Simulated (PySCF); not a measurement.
# TeNCl3: structure of the singlet

Aim: relax TeNCl3 as a singlet from a hand-made tetrahedral geometry, check by its vibrations whether the end is a minimum, and collect its spectrum and constants.

Computed with PySCF 2.14.0. Level: PBE0, basis Te def2-SVP with ECP28, N def2-SVP, Cl def2-SVP, scalar-relativistic core potentials, no spin–orbit coupling, density fitting.

## (1) The system as given

5 atoms, charge 0, spin multiplicity 1.

Bond lengths: Te1–N2 1.880 Å, Te1–Cl3 2.350 Å, Te1–Cl4 2.350 Å, Te1–Cl5 2.350 Å. Angles: N2–Te1–Cl3 109.5°, N2–Te1–Cl4 109.5°, N2–Te1–Cl5 109.5°, Cl3–Te1–Cl4 109.5°, Cl3–Te1–Cl5 109.5°, Cl4–Te1–Cl5 109.5°.

```xyz
5
charge 0 multiplicity 1
Te    0.0000   -0.1833   -0.1296
N     0.0000   -1.7181   -1.2153
Cl    1.9188   -0.1835    1.2271
Cl   -1.9188   -0.1835    1.2271
Cl    0.0000    1.7358   -1.4860
```

## (2) Relaxing the singlet from the tetrahedral start

One driver script runs all steps and calls PySCF; scf.py shows how it sets up the SCF of each step. The optimiser is the driver's own. Before each start the driver seeks the lowest SCF state from one or more starting densities and follows internal instabilities, so scf.py alone need not reach the same state.

The program finds C3v symmetry in the start, which this walk keeps. The walk stops when the largest gradient is under 0.0003 Eh/bohr and the energy has settled too.

scf.py

```python
from pyscf import gto, scf, dft
mol = gto.M(atom='''
Te     0.000000    -0.183253    -0.129632
N      0.000000    -1.718059    -1.215347
Cl     1.918774    -0.183513     1.227146
Cl    -1.918774    -0.183513     1.227146
Cl    -0.000000     1.735782    -1.486042''',
    basis={'Te': 'def2-SVP', 'N': 'def2-SVP', 'Cl': 'def2-SVP'},
    ecp={'Te': 'def2-SVP'},
    charge=0, spin=0)
mf = dft.RKS(mol, xc='PBE0')
mf.grids.atom_grid = (50, 194)
aux = {'Te': 'def2-universal-JKFIT', 'N': 'def2-universal-JKFIT', 'Cl': 'def2-universal-JKFIT'}
mf = mf.density_fit(auxbasis=aux)
mf.kernel()
```

Steps of the walk:

| step | energy (Eh) | change (kJ/mol) | largest symmetric gradient (Eh/bohr) |
| --- | --- | --- | --- |
| 0 | -1702.215915 | 0.00 | 0.09457 |
| 1 | -1702.240244 | -63.88 | 0.03280 |
| 2 | -1702.247041 | -81.72 | 0.01026 |
| 3 | -1702.249497 | -88.17 | 0.00560 |
| 4 | -1702.250148 | -89.88 | 0.00245 |
| 5 | -1702.250162 | -89.92 | 0.00025 |
| 6 | -1702.250162 | -89.92 | 0.00000 |

The walk ran for 13 s (4 threads, shared host).

Geometry (Å) and forces (eV/Å) at some steps, with the part that breaks the symmetry left in:

```
step 0
Te   0.000  -0.183  -0.130   0.000  -4.854  -3.452
N    0.000  -1.718  -1.215   0.000   2.147   1.527
Cl   1.919  -0.184   1.227   0.274   0.811   0.777
Cl  -1.919  -0.184   1.227  -0.274   0.811   0.777
Cl   0.000   1.736  -1.486   0.000   1.085   0.372
step 1
Te   0.000  -0.339  -0.240   0.000   1.094   0.770
N    0.000  -1.771  -1.253   0.000  -1.687  -1.192
Cl   1.881  -0.101   1.259  -0.472   0.355  -0.088
Cl  -1.881  -0.101   1.259   0.472   0.355  -0.088
Cl   0.000   1.780  -1.401   0.000  -0.117   0.598
step 3
Te   0.000  -0.430  -0.305   0.000   0.134   0.120
N    0.000  -1.903  -1.347   0.000   0.148   0.110
Cl   1.772   0.010   1.260  -0.279   0.001  -0.214
Cl  -1.772   0.010   1.260   0.279   0.001  -0.214
Cl   0.000   1.782  -1.246   0.000  -0.283   0.198
step 6
Te   0.000  -0.438  -0.310   0.000  -0.014   0.020
N    0.000  -1.908  -1.350   0.000  -0.002   0.003
Cl   1.737   0.025   1.246   0.003   0.006  -0.010
Cl  -1.737   0.025   1.246  -0.003   0.006  -0.010
Cl   0.000   1.763  -1.210   0.000   0.004  -0.004
```

After 6 steps and 89.9 kJ/mol it ends at C3v: Te–Cl 2.378 Å (×3), Te–N 1.800 Å; Cl–Te–Cl 93.9° (×3), Cl–Te–N 122.5° (×3).

## (3) Frequencies

On the finer grid the gradient is checked again; gradients at displacements of ±0.01 bohr then give force constants and infrared intensities.

scf.py: that of step 2 with these lines changed.

```diff
@@ -3,5 +3,5 @@
-Te     0.000000    -0.183253    -0.129632
-N      0.000000    -1.718059    -1.215347
-Cl     1.918774    -0.183513     1.227146
-Cl    -1.918774    -0.183513     1.227146
-Cl    -0.000000     1.735782    -1.486042''',
+Te     0.000000    -0.356479    -0.252172
+N      0.000000    -1.826042    -1.291733
+Cl     1.737703     0.106003     1.303894
+Cl    -1.737703     0.106003     1.303894
+Cl    -0.000000     1.844177    -1.153255''',
@@ -12 +12 @@
-mf.grids.atom_grid = (50, 194)
+mf.grids.atom_grid = (75, 302)
```

The driver hands on the density of the step before, so the log starts near convergence.

Log of the central SCF (cycles and frontier levels):

```text
init E= -1702.25025122665
  HOMO = -0.308187485375406  LUMO = -0.183630014425269  gap/eV = 3.38938
cycle= 1 E= -1702.25025122485  delta_E= 1.8e-09  |g|= 8.66e-05  |ddm|= 0.000145
  HOMO = -0.308216335274984  LUMO = -0.183639581389073  gap/eV = 3.38991
cycle= 2 E= -1702.25025119954  delta_E= 2.53e-08  |g|= 0.000313  |ddm|= 0.00041
  HOMO = -0.308195387115744  LUMO = -0.183634513386409  gap/eV = 3.38947
cycle= 3 E= -1702.25025122638  delta_E= -2.68e-08  |g|= 5.33e-05  |ddm|= 0.000336
  HOMO = -0.308194704372016  LUMO = -0.183633080519186  gap/eV = 3.38949
cycle= 4 E= -1702.25025122713  delta_E= -7.5e-10  |g|= 9.62e-08  |ddm|= 5.87e-05
  HOMO = -0.308194705644009  LUMO = -0.183633080496911  gap/eV = 3.38949
cycle= 5 E= -1702.25025122713  delta_E= 2.27e-12  |g|= 3.94e-08  |ddm|= 2.44e-07
  HOMO = -0.308194708698196  LUMO = -0.183633079552443  gap/eV = 3.38949
Extra cycle  E= -1702.25025122712  delta_E= 5.91e-12  |g|= 4.41e-08  |ddm|= 1.2e-07
converged SCF energy = -1702.25025122712
```

The whole step took 31 s.

Geometry: C3v; Te–Cl 2.378 Å (×3), Te–N 1.800 Å; Cl–Te–Cl 93.9° (×3), Cl–Te–N 122.5° (×3).

Modes, for the most abundant isotopes:

| symmetry | ω (cm⁻¹) | IR (km/mol) | μ (u) | type |
| --- | --- | --- | --- | --- |
| e | 113 | 0.1 | 33.32 | bend |
| a1 | 153 | 3.9 | 39.59 | bend |
| e | 165 | 19.1 | 17.81 | bend |
| e | 341 | 161 | 42.52 | stretch |
| a1 | 355 | 27.5 | 38.24 | stretch |
| a1 | 938 | 10.1 | 15.43 | stretch |

All wavenumbers are real: a minimum.

Properties at this point:

```
Dipole moment                                                   : 1.32 D
Highest occupied level                                          : -8.39 eV
Lowest empty level                                              : -5.00 eV
Rotational constants                                            : 0.04437, 0.04437, 0.03991 cm⁻¹
Zero-point energy                                               : 16.1 kJ/mol
Principal polarisabilities                                      : 74.2, 74.2, 79.6 bohr³
Atomisation energy without zero-point energy                    : 708 kJ/mol
Principal traceless quadrupole moments about the centre of mass : -6.39, 3.19, 3.19 D Å
Entropy at 298.15 K and 1 bar                                   : 365.7 J/(mol K)
Heat capacity Cp at 298.15 K                                    : 95.0 J/(mol K)
Enthalpy at 298.15 K above 0 K                                  : 21.56 kJ/mol
Rotational symmetry number                                      : 3
```

Populations by atom (charges in e):

| atom | Mulliken | Löwdin | polar tensor | Mayer order to Te1 |
| --- | --- | --- | --- | --- |
| Te1 | 0.97 | 0.72 | 1.84 | – |
| N2 | -0.37 | -0.43 | -0.35 | 2.24 |
| Cl3,4,5 | -0.20 | -0.10 | -0.49 | 0.83 |

Mulliken populations on Te1 (outside its core potential): s 3.60, p 8.84, d 10.59.

## (4) Results

```
                                 quantity                                                                       value
                                  minimum                                                                singlet, C3v
                                 geometry  Te–Cl 2.378 Å (×3), Te–N 1.800 Å; Cl–Te–Cl 93.9° (×3), Cl–Te–N 122.5° (×3)
                       wavenumbers (cm⁻¹)                     113 (e), 153 (a1), 165 (e), 341 (e), 355 (a1), 938 (a1)
                            dipole moment                                                                      1.32 D
     highest occupied, lowest empty level                                                             -8.39, -5.00 eV
               polar-tensor charge of Te1                                                                     +1.84 e
                        zero-point energy                                                                 16.1 kJ/mol
                      entropy at 298.15 K                                                             365.7 J/(mol K)
atomisation energy (no zero-point energy)                                                                  708 kJ/mol
```

The tetrahedral start keeps its C3v symmetry and ends in a minimum. The strongest infrared band lies at 341 cm⁻¹ (e, stretch). Other starts or spin states, not run here, may lie lower. Spin–orbit coupling is left out.

The search up to here took 45 s.
